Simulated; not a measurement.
Run this with the program, Python API and show what comes out.

Contents of `cl2fov.xyz`:
```text
5

O    -0.48260   -0.00390    1.77920
V     0.01750   -0.05360    0.10130
F     1.50850   -1.22440   -0.01950
Cl   -1.62710   -0.86760   -1.24950
Cl    0.63360    2.07580   -0.65290
```

`energy_cl2fov.py`:
```python
"""Electronic structure of the Cl2FOV molecule."""

import json
import sys

import dft as az


def main() -> None:
    molecule = az.Crystal.molecule_from_extxyz("cl2fov.xyz")

    calc = (
        molecule.calculation()
        .basis(gaussian="6-31G*")
        .functional(az.LibraryFunctional("B2GP-PLYP"))
    )
    try:
        r = calc.run().report
    except az.DftError as error:
        sys.exit(f"{type(error).__name__}: {error}")

    print("reference energy %16.6f eV" % r["reference_energy_ev"])
    print("total energy     %16.6f eV" % r["free_energy_ev"])
    print("occupied orbitals outside the frozen core (up, down):", r["n_occupied"], " frozen:", r["n_frozen"], " virtual:", r["n_virtual"])

    state = r["mean_field"]["state"]
    print(f"mean field: {state['energy']['hartree']:.7f} Ha, <S^2> = {abs(state['spin_squared']):.4f}, stability: {state.get('stability', {}).get('kind')}")
    with open("cl2fov.json", "w") as handle:
        json.dump({k: r[k] for k in ("free_energy_ev", "reference_energy_ev", "n_occupied", "n_virtual")}, handle, indent=1)


if __name__ == "__main__":
    main()
```

```console
$ python energy_cl2fov.py
reference energy    -55459.755301 eV
total energy        -55475.365300 eV
occupied orbitals outside the frozen core (up, down): [20, 20]  frozen: 17  virtual: [67, 67]
mean field: -2038.1084153 Ha, <S^2> = 0.0000, stability: minimum
```

`cl2fov.json`, as written:
```json
{
 "free_energy_ev": -55475.36529952396,
 "reference_energy_ev": -55459.75530100401,
 "n_occupied": [
  20,
  20
 ],
 "n_virtual": [
  67,
  67
 ]
}
```

Caveats:
- Total energies depend on the basis set; only differences at equal settings carry meaning.
- The geometry is a force-field or estimated start, not a minimum of this method, and the basis set is short of its limit.
- For a double hybrid the total adds scaled second-order correlation to the self-consistent reference.
- The whole script took 13 s on 1 thread of Arm Neoverse V1, with other jobs on the host, peak memory 0.36 GiB.

(Lines on the test bed's own set-up are left out of the output.)
